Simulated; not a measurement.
# CaCdF4: the cell at several levels of theory, part 2 of 3

The system is CaCdF4 built on the fluorite host prototype, a generated structure that needn't be the ground state.

Plane waves.

### 3 r2SCAN: cell and atoms

The cell of step 2 is the starting point.

File input.yaml:

```yaml
crystal:
  lattice:
    - [3.8878539341, 0.0, 0.0]
    - [0.0, 3.8878539341, 0.0]
    - [0.0, 0.0, 5.4968171526]
  atoms:
    - { symbol: Ca, position: [0.0, 0.0, 0.0] }
    - { symbol: F, position: [0.0, 0.5, 0.7503700941] }
    - { symbol: F, position: [0.0, 0.5, 0.2496299059] }
    - { symbol: Cd, position: [0.5, 0.5, 0.5] }
    - { symbol: F, position: [0.5, 0.0, 0.2496299059] }
    - { symbol: F, position: [0.5, 0.0, 0.7503700941] }
kpoints:
  mp_grid: { grid: [6, 6, 4] }
hamiltonian:
  xc: r2scan
scf:
  occupations: { method: fermi_dirac, width: 0.02 }
relax:
  f_tol: 0.005
  cell: {}
```

Started as:

```sh
dft run input.yaml --threads 4 --pin off --max-ram 6451MiB --backend cpu --events-out ev --progress --plain --runs-dir out
```

The program printed:

```text
Warning: RAYON_NUM_THREADS=4 ignored (pool sized by the plan → 4); use --threads N
Engine: dft, x86_64-unknown-linux-gnu
Pseudopotentials: kind: paw
Pseudopotential: Ca, paw, valence charge 10, recommended cutoff 500 eV (meta_gga), Ca.paw
Pseudopotential: F, paw, valence charge 7, recommended cutoff 500 eV (meta_gga), F.paw
Pseudopotential: Cd, paw, valence charge 20, recommended cutoff 500 eV (meta_gga), Cd.paw
Functional definition: r2SCAN
  parameter k0 = 0.174
  parameter k1 = 0.065
  parameter a1 = 4.9479
  exchange = r2scan_x(k0 = k0, k1 = k1, a1 = a1)
  correlation = r2scan_c
Crystal: 6 atoms, lattice volume = 83.087 Å³
Basis set: ecut = 500 eV, 2101 PW (Γ), exchange–correlation on 120×120×180 points (64 copies of the dense FFT grid, shifted against one another)
Bands: 35, of which v1, the nominal top of the filled ones, is band 29 counted from 1 (28 counted from 0)
Symmetry: 16 space group operations
Space group: P4/mmm (ITA 123), of the structure as read, at distance tolerance 4.4e-5 Å
k-points: 30 of 144
Non-local potential: Ca, projectors of the file, l = 0: 3, l = 1: 2, l = 2: 2
Non-local potential: F, projectors of the file, l = 0: 2, l = 1: 2, l = 2: 1
Non-local potential: Cd, projectors of the file, l = 0: 3, l = 1: 2, l = 2: 2, l = 3: 1
PAW form: soft (Blöchl's): semilocal exchange-correlation on the pseudo side does not see the compensation charge
PAW frozen core: Ca, regenerated for the run's functional (the file was generated under x = pbe(κ = 0.804, μ = 0.2195149727645171), c = pbe(β = 0.06672455060314922))
PAW frozen core: F, regenerated for the run's functional (the file was generated under x = pbe(κ = 0.804, μ = 0.2195149727645171), c = pbe(β = 0.06672455060314922))
PAW frozen core: Cd, regenerated for the run's functional (the file was generated under x = pbe(κ = 0.804, μ = 0.2195149727645171), c = pbe(β = 0.06672455060314922))
PAW one-centre angular grid: Ca, 302 points (default); XC on 160 Gauss nodes
PAW one-centre angular grid: F, 302 points (default); XC on 160 Gauss nodes
PAW one-centre angular grid: Cd, 590 points (default); XC on 160 Gauss nodes
Initial density: superposition of atomic densities (neutral atoms: chi_scale 0, normalization atom), corrected by the library's trained network
Initial wavefunctions: pseudopotential atomic-orbital guess
Functional: x = r2scan, c = r2scan; τ floored in thin density (d = 2e-4 eV/Å³)
SCF iter   1: F=—  HF=-13337.338590 eV  |F-HF|=—  |Δ(HF+E_count)|=         —  Δρ=1.01e-2  dr2=7.33e-2  dr2_τ=1.38e-1  ethr=1.77e-3  ⟨swp⟩=8.4  Hψ=4872  notcnv=0
preconditioner: auto → Resta (q_TF=auto, 2.570 Å⁻¹)  ε∞=3.7  [insulator: Δε(μ)=4.936 eV  Ē_g=17.292 eV  σ=0.020 eV  W_gap=1.00  n_scr=28 (ndim 8)  ℏωp=28.2 eV  f_vac=0.135  D(μ)=0.00/eV (n_scr^D=0)  ε∞_Penn≈3.7]
SCF iter   2: F=—  HF=-13337.433466 eV  |F-HF|=—  |Δ(HF+E_count)|=   9.49e-2  Δρ=4.54e-3  dr2=8.78e-3  dr2_τ=1.96e-3  ethr=1.26e-4  ⟨swp⟩=2.9  Hψ=2184  notcnv=0  defer=44
SCF iter   3: F=—  HF=-13337.432811 eV  |F-HF|=—  |Δ(HF+E_count)|=   6.55e-4  Δρ=1.74e-3  dr2=1.55e-3  dr2_τ=2.31e-4  ethr=1.51e-5  ⟨swp⟩=2.3  Hψ=1753  notcnv=0  defer=14
automatic band count: iteration 3 solves 34 bands in place of 35: the levels show a gap, and the empty bands left out lie too high to hold charge; the band table lists the bands solved (type scf.n_extra_bands for more)
SCF iter   4: F=—  HF=-13337.432592 eV  |F-HF|=—  |Δ(HF+E_count)|=   2.19e-4  Δρ=2.94e-4  dr2=3.35e-5  dr2_τ=8.33e-6  ethr=2.67e-6  ⟨swp⟩=2.0  Hψ=1739  notcnv=0  defer=14
SCF iter   5: F=—  HF=-13337.432598 eV  |F-HF|=—  |Δ(HF+E_count)|=   6.43e-6  Δρ=4.98e-5  dr2=1.51e-6  dr2_τ=2.40e-7  ethr=5.78e-8  ⟨swp⟩=2.1  Hψ=1609  notcnv=0  defer=14
SCF iter   6: F=—  HF=-13337.432599 eV  |F-HF|=—  |Δ(HF+E_count)|=   7.65e-7  Δρ=1.45e-5  dr2=1.01e-7  dr2_τ=1.62e-8  ethr=2.60e-9  ⟨swp⟩=2.0  Hψ=1846  notcnv=0  defer=14
SCF iter   7: F=-13337.432599 eV  HF=-13337.432599 eV  |F-HF|=3.57e-9  |Δ(HF+E_count)|=   8.51e-8  Δρ=3.33e-6  dr2=9.36e-9  dr2_τ=6.57e-10  ethr=1.72e-10  ⟨swp⟩=3.9  Hψ=3004  notcnv=0
SCF 1 converged in 7 iterations: F = -13337.432599 eV  dr2 = 9.36e-9
relax step   1: F+E_penalty+E_count = -13337.43259896 eV  Δ(F+E_penalty+E_count) = +0.000e0 eV  max|allowed force component| = 8.720e-2 eV/Å  Δτ_max = 0.0000 Å  P = -4.135 GPa  Ω = 83.087 Å³  (7 SCF iters, dr2 threshold 1.00e-7 eV, accepted)
Crystal: 6 atoms, lattice volume = 79.371 Å³
Basis set: ecut = 500 eV, 1963 PW (Γ), exchange–correlation on 120×120×180 points (64 copies of the dense FFT grid, shifted against one another)
Initial density: handed on by an earlier stage of this run
Initial wavefunctions: those handed on with the density
iter 1 solved again at ethr=4.83e-5 eV; its pass at ethr=3.10e-3 eV (dr2=2.80e-2 eV) is discarded
SCF iter   1: F=—  HF=-13337.414262 eV  |F-HF|=—  |Δ(HF+E_count)|=         —  Δρ=5.01e-3  dr2=2.80e-2  dr2_τ=1.56e-1  ethr=4.83e-5  ⟨swp⟩=1.3  Hψ=4978  notcnv=0
automatic band count: iteration 1 solves 33 bands in place of 35: the levels show a gap, and the empty bands left out lie too high to hold charge; the band table lists the bands solved (type scf.n_extra_bands for more)
preconditioner: auto → Resta (q_TF=auto, 2.589 Å⁻¹)  ε∞=4.0  [insulator: Δε(μ)=4.935 eV  Ē_g=16.659 eV  σ=0.020 eV  W_gap=1.00  n_scr=20 (ndim 8)  ℏωp=28.9 eV  f_vac=0.126  D(μ)=0.00/eV (n_scr^D=0)  ε∞_Penn≈4.0]
SCF iter   2: F=—  HF=-13337.488219 eV  |F-HF|=—  |Δ(HF+E_count)|=   7.40e-2  Δρ=2.65e-3  dr2=6.97e-3  dr2_τ=3.71e-4  ethr=4.82e-5  ⟨swp⟩=3.0  Hψ=1990  notcnv=0
SCF iter   3: F=—  HF=-13337.486178 eV  |F-HF|=—  |Δ(HF+E_count)|=   2.04e-3  Δρ=1.17e-3  dr2=1.13e-3  dr2_τ=8.82e-5  ethr=1.20e-5  ⟨swp⟩=2.0  Hψ=1872  notcnv=0
SCF iter   4: F=—  HF=-13337.486025 eV  |F-HF|=—  |Δ(HF+E_count)|=   1.53e-4  Δρ=3.72e-4  dr2=1.26e-4  dr2_τ=1.61e-5  ethr=1.95e-6  ⟨swp⟩=2.1  Hψ=1648  notcnv=0
SCF iter   5: F=—  HF=-13337.486047 eV  |F-HF|=—  |Δ(HF+E_count)|=   2.21e-5  Δρ=1.09e-4  dr2=9.53e-6  dr2_τ=8.68e-7  ethr=2.17e-7  ⟨swp⟩=2.8  Hψ=1896  notcnv=0
SCF iter   6: F=—  HF=-13337.486056 eV  |F-HF|=—  |Δ(HF+E_count)|=   8.74e-6  Δρ=2.39e-5  dr2=6.53e-7  dr2_τ=3.64e-8  ethr=1.64e-8  ⟨swp⟩=2.4  Hψ=1373  notcnv=0
SCF iter   7: F=-13337.486057 eV  HF=-13337.486057 eV  |F-HF|=1.63e-8  |Δ(HF+E_count)|=   8.40e-7  Δρ=7.49e-6  dr2=3.05e-8  dr2_τ=2.69e-9  ethr=1.03e-9  ⟨swp⟩=4.0  Hψ=3202  notcnv=0
SCF 2 converged in 7 iterations: F = -13337.486057 eV  dr2 = 3.05e-8
relax step   2: F+E_penalty+E_count = -13337.48605662 eV  Δ(F+E_penalty+E_count) = -5.346e-2 eV  max|allowed force component| = 6.826e-2 eV/Å  Δτ_max = 0.0124 Å  P = +0.049 GPa  Ω = 79.371 Å³  energy of the carried Pulay correction = +3.216e-3 eV  (7 SCF iters, dr2 threshold 6.00e-7 eV, accepted)
Crystal: 6 atoms, lattice volume = 79.325 Å³
iter 1 solved again at ethr=1.18e-6 eV; its pass at ethr=3.10e-3 eV (dr2=6.84e-4 eV) is discarded
SCF iter   1: F=—  HF=-13337.483784 eV  |F-HF|=—  |Δ(HF+E_count)|=         —  Δρ=1.36e-3  dr2=6.55e-4  dr2_τ=2.01e-2  ethr=1.18e-6  ⟨swp⟩=2.0  Hψ=4274  notcnv=0
automatic band count: iteration 1 solves 33 bands in place of 35: the levels show a gap, and the empty bands left out lie too high to hold charge; the band table lists the bands solved (type scf.n_extra_bands for more)
preconditioner: auto → Resta (q_TF=auto, 2.590 Å⁻¹)  ε∞=4.0  [insulator: Δε(μ)=4.965 eV  Ē_g=16.667 eV  σ=0.020 eV  W_gap=1.00  n_scr=20 (ndim 8)  ℏωp=28.9 eV  f_vac=0.132  D(μ)=0.00/eV (n_scr^D=0)  ε∞_Penn≈4.0]
SCF iter   2: F=—  HF=-13337.486733 eV  |F-HF|=—  |Δ(HF+E_count)|=   2.95e-3  Δρ=5.06e-4  dr2=7.84e-5  dr2_τ=1.80e-5  ethr=1.13e-6  ⟨swp⟩=2.0  Hψ=1830  notcnv=0
SCF iter   3: F=—  HF=-13337.486714 eV  |F-HF|=—  |Δ(HF+E_count)|=   1.96e-5  Δρ=1.46e-4  dr2=6.32e-6  dr2_τ=1.18e-6  ethr=1.35e-7  ⟨swp⟩=2.0  Hψ=1687  notcnv=0
SCF iter   4: F=—  HF=-13337.486714 eV  |F-HF|=—  |Δ(HF+E_count)|=   2.81e-7  Δρ=3.73e-5  dr2=6.72e-7  dr2_τ=9.56e-8  ethr=1.09e-8  ⟨swp⟩=2.1  Hψ=1683  notcnv=0
SCF iter   5: F=-13337.486714 eV  HF=-13337.486714 eV  |F-HF|=7.82e-9  |Δ(HF+E_count)|=   1.01e-7  Δρ=1.13e-5  dr2=9.94e-8  dr2_τ=8.98e-9  ethr=5.02e-10  ⟨swp⟩=4.0  Hψ=3226  notcnv=0
SCF 3 converged in 5 iterations: F = -13337.486714 eV  dr2 = 9.94e-8
relax step   3: F+E_penalty+E_count = -13337.48671393 eV  Δ(F+E_penalty+E_count) = -6.573e-4 eV  max|allowed force component| = 3.367e-2 eV/Å  Δτ_max = 0.0092 Å  P = +0.060 GPa  Ω = 79.325 Å³  energy of the carried Pulay correction = +3.257e-3 eV  (5 SCF iters, dr2 threshold 2.91e-7 eV, accepted)
Crystal: 6 atoms, lattice volume = 79.375 Å³
iter 1 solved again at ethr=1.36e-7 eV; its pass at ethr=3.10e-3 eV (dr2=7.88e-5 eV) is discarded
SCF iter   1: F=—  HF=-13337.486479 eV  |F-HF|=—  |Δ(HF+E_count)|=         —  Δρ=4.61e-4  dr2=7.57e-5  dr2_τ=2.23e-3  ethr=1.36e-7  ⟨swp⟩=2.0  Hψ=4265  notcnv=0
automatic band count: iteration 1 solves 33 bands in place of 35: the levels show a gap, and the empty bands left out lie too high to hold charge; the band table lists the bands solved (type scf.n_extra_bands for more)
preconditioner: auto → Resta (q_TF=auto, 2.589 Å⁻¹)  ε∞=4.0  [insulator: Δε(μ)=4.983 eV  Ē_g=16.664 eV  σ=0.020 eV  W_gap=1.00  n_scr=20 (ndim 8)  ℏωp=28.9 eV  f_vac=0.132  D(μ)=0.00/eV (n_scr^D=0)  ε∞_Penn≈4.0]
SCF iter   2: F=—  HF=-13337.486886 eV  |F-HF|=—  |Δ(HF+E_count)|=   4.07e-4  Δρ=1.71e-4  dr2=8.92e-6  dr2_τ=2.12e-6  ethr=1.30e-7  ⟨swp⟩=2.0  Hψ=1825  notcnv=0
SCF iter   3: F=—  HF=-13337.486883 eV  |F-HF|=—  |Δ(HF+E_count)|=   2.99e-6  Δρ=5.11e-5  dr2=7.65e-7  dr2_τ=1.55e-7  ethr=1.54e-8  ⟨swp⟩=2.0  Hψ=1675  notcnv=0
SCF iter   4: F=-13337.486883 eV  HF=-13337.486883 eV  |F-HF|=3.95e-9  |Δ(HF+E_count)|=   5.12e-8  Δρ=9.75e-6  dr2=5.74e-8  dr2_τ=7.46e-9  ethr=1.22e-10  ⟨swp⟩=2.9  Hψ=3816  notcnv=0
SCF 4 converged in 4 iterations: F = -13337.486883 eV  dr2 = 5.74e-8
relax step   4: F+E_penalty+E_count = -13337.48688301 eV  Δ(F+E_penalty+E_count) = -1.691e-4 eV  max|allowed force component| = 1.660e-4 eV/Å  Δτ_max = 0.0031 Å  P = +0.010 GPa  Ω = 79.375 Å³  energy of the carried Pulay correction = +3.212e-3 eV  (4 SCF iters, dr2 threshold 7.09e-8 eV, accepted)
Basis set: ecut = 500 eV, 1963 PW (Γ), exchange–correlation on 120×120×160 points (64 copies of the dense FFT grid, shifted against one another)
Initial wavefunctions: pseudopotential atomic-orbital guess (no wavefunctions were taken with the density)
iter 1 solved again at ethr=2.68e-8 eV; its pass at ethr=3.10e-3 eV (dr2=1.55e-5 eV) is discarded
SCF iter   1: F=—  HF=-13337.483304 eV  |F-HF|=—  |Δ(HF+E_count)|=         —  Δρ=2.17e-4  dr2=3.82e-6  dr2_τ=1.64e-5  ethr=2.68e-8  ⟨swp⟩=3.2  Hψ=7999  notcnv=0
preconditioner: auto → Resta (q_TF=auto, 2.589 Å⁻¹)  ε∞=3.8  [insulator: Δε(μ)=4.979 eV  Ē_g=17.325 eV  σ=0.020 eV  W_gap=1.00  n_scr=20 (ndim 8)  ℏωp=28.9 eV  f_vac=0.135  D(μ)=0.00/eV (n_scr^D=0)  ε∞_Penn≈3.8]
SCF iter   2: F=—  HF=-13337.483324 eV  |F-HF|=—  |Δ(HF+E_count)|=   1.99e-5  Δρ=1.11e-4  dr2=1.13e-6  dr2_τ=1.79e-6  ethr=6.58e-9  ⟨swp⟩=2.8  Hψ=1842  notcnv=0
SCF iter   3: F=—  HF=-13337.483326 eV  |F-HF|=—  |Δ(HF+E_count)|=   1.91e-6  Δρ=2.38e-5  dr2=1.46e-7  dr2_τ=5.58e-8  ethr=1.95e-9  ⟨swp⟩=2.0  Hψ=1770  notcnv=0
SCF iter   4: F=—  HF=-13337.483326 eV  |F-HF|=—  |Δ(HF+E_count)|=   3.07e-9  Δρ=2.31e-6  dr2=2.94e-9  dr2_τ=6.84e-10  ethr=2.51e-10  ⟨swp⟩=2.0  Hψ=1769  notcnv=0
SCF iter   5: F=—  HF=-13337.483326 eV  |F-HF|=—  |Δ(HF+E_count)|=   1.83e-9  Δρ=6.04e-7  dr2=4.57e-10  dr2_τ=2.47e-11  ethr=5.06e-12  ⟨swp⟩=2.5  Hψ=1711  notcnv=0
SCF iter   6: F=-13337.483326 eV  HF=-13337.483326 eV  |F-HF|=2.18e-11  |Δ(HF+E_count)|=  2.87e-10  Δρ=1.56e-7  dr2=1.94e-11  dr2_τ=2.32e-12  ethr=1.00e-12  ⟨swp⟩=2.4  Hψ=3795  notcnv=0
SCF 5 converged in 6 iterations: F = -13337.483326 eV  dr2 = 1.94e-11
relax step   5: F+E_penalty+E_count = -13337.48332558 eV  Δ(F+E_penalty+E_count) = +3.557e-3 eV  max|allowed force component| = 2.154e-4 eV/Å  Δτ_max = 0.0000 Å  P = +0.038 GPa  Ω = 79.375 Å³  stress off target by 3.84e-2 GPa  SCF on the basis re-selected at this cell (its energy is not comparable with the rows above)  (6 SCF iters)
basis re-selected at this cell: Δ(F+E_penalty+E_count) = +3.557e-3 eV, ΔP = +0.027 GPa vs the last step (what re-selecting the basis moved, of the pressure what is left beyond the Pulay correction that the steps carried, after the strain that the cell walked since its last selection, with what the two solves' SCF thresholds leave and, on support functions, any second-order correction that the steps lacked; it is no measure of the basis error at this ecutwfc). The dense FFT grid was sized anew with the basis: this SCF ran on 30×30×40 points, the steps before it on 30×30×45, so part of this shift can come from that change (see relax.cell in the input reference). This SCF's stress stands 3.84e-2 GPa from its target on what of the cell is left free (relax.cell.stress_tol is 5.00e-2 GPa) and its largest allowed force component is 2.15e-4 eV/Å (relax.f_tol is 5.00e-3 eV/Å): within both
SCF converged after 6 iterations
Free energy (F): -13337.483326 eV
Harris-Foulkes:  -13337.483326 eV  (|F-HF|=2.18e-11)
Internal energy: -13337.483326 eV  (E = F + TS)
E sigma→0 (E₀):  -13337.483326 eV
Fermi energy:    7.059835 eV
--- Per-component energies (eV) ---
  E_band       = -740.803374
  E_kinetic    = 1619.634429
  E_local      = -6344.716658  (includes V_loc(G=0)·N_el)
  E_nonlocal   = 392.598780
  E_hartree    = 2670.544516
  E_xc         = -623.583693
  E_vxc        = -905.738133  (∫ρ·V_xc dr)
  E_paw        = -5785.852860  (= ΣΔE_a)
  E_vpaw       = -906.183648  (= ΣTr[D̂ρ^β])
  E_aug_tail   = 0.004610  (compensation charges beyond the density's cutoff)
  E_vtau       = 62.508041  (kinetic-family band-sum trace: ∫τ·v_τ [+ j·A + Jᵃ·Aᵃ] dr)
  E_ewald      = -5265.201448
  E_core_change = -0.911002  (= ΣΔE_core)
  E_smearing   = -0.000000  (= −TS)
  E_closure    = 0.000000  (closes the sum)
  Σ components = -13337.483326   (vs F -13337.483326, Δ=0.00e0)
--- Forces (eV/Å), atoms counted from 1 ---
  atom   1  Ca     0.00000000     0.00000000     0.00000000
  atom   2  F      0.00000000     0.00000000    -0.00021541
  atom   3  F     -0.00000000     0.00000000     0.00021541
  atom   4  Cd    -0.00000000    -0.00000000     0.00000000
  atom   5  F     -0.00000000     0.00000000     0.00021541
  atom   6  F      0.00000000     0.00000000    -0.00021541
  max |Σ_I F_I| component: 5.42e-20 eV/Å
--- Stress (GPa, compression-positive) ---
        0.037468       0.000000       0.000000
        0.000000       0.037468       0.000000
        0.000000       0.000000       0.038444
  P = ⅓ Tr σ = 0.0378 GPa (0.378 kbar)
--- Relaxed structure (4 steps of the walk, 4 accepted, 1 SCFs on fresh bases) ---
  F+E_penalty+E_count = -13337.48332558 eV   max|allowed force component| = 2.154e-4 eV/Å   (the final SCF, on the basis selected at the relaxed cell)
  cell:  # Å, volume = 79.3751 Å³
    - [3.828674388077446, 0.0, 0.0]
    - [0.0, 3.828674388077446, 0.0]
    - [0.0, 0.0, 5.41486142323072]
  atoms:
    - { symbol: Ca, position: [-2.2156240303353337e-35, -9.352706969392236e-37, -2.629890819569226e-19] }
    - { symbol: F, position: [-1.6157607557467278e-35, 0.5, 0.749231513745553] }
    - { symbol: F, position: [-1.596410327534192e-35, 0.5, 0.2507684862544473] }
    - { symbol: Cd, position: [0.5, 0.5, 0.5000000000000001] }
    - { symbol: F, position: [0.5, 5.063362048946832e-36, 0.2507684862544473] }
    - { symbol: F, position: [0.5, -9.352706969392236e-37, 0.749231513745553] }
```

It took 5 s on 4 threads of AMD EPYC 9R45 (Zen 5), shared host; peak memory 0.69 GiB.

Ionic steps:

```
step  energy change (meV/atom)  largest force (eV/Å)  pressure (GPa)  volume (Å³/atom)
   1                       0.0                0.0872           -4.14            13.848
   2                      -8.9                0.0683            0.05            13.229
   3                      -9.0                0.0337            0.06            13.221
   4                      -9.0                0.0002            0.01            13.229
   5                      -8.5                0.0002            0.04            13.229
```

Step 5 solves the same cell on a plane-wave basis chosen anew, so the energy can jump there without a move.

The table lists every geometry solved, with passes on a fresh basis, whose energies don't compare exactly with the rows above.

|  | before | after | change |
| --- | --- | --- | --- |
| a (Å) | 3.888 | 3.829 | -1.52 % |
| c (Å) | 5.497 | 5.415 | -1.49 % |
| volume (Å³/atom) | 13.848 | 13.229 | -4.47 % |
| shortest distance (Å) | 2.379 | 2.342 | -1.56 % |
| space group | P4/mmm | P4/mmm | same |

(Part 2 of 3 ends here.)
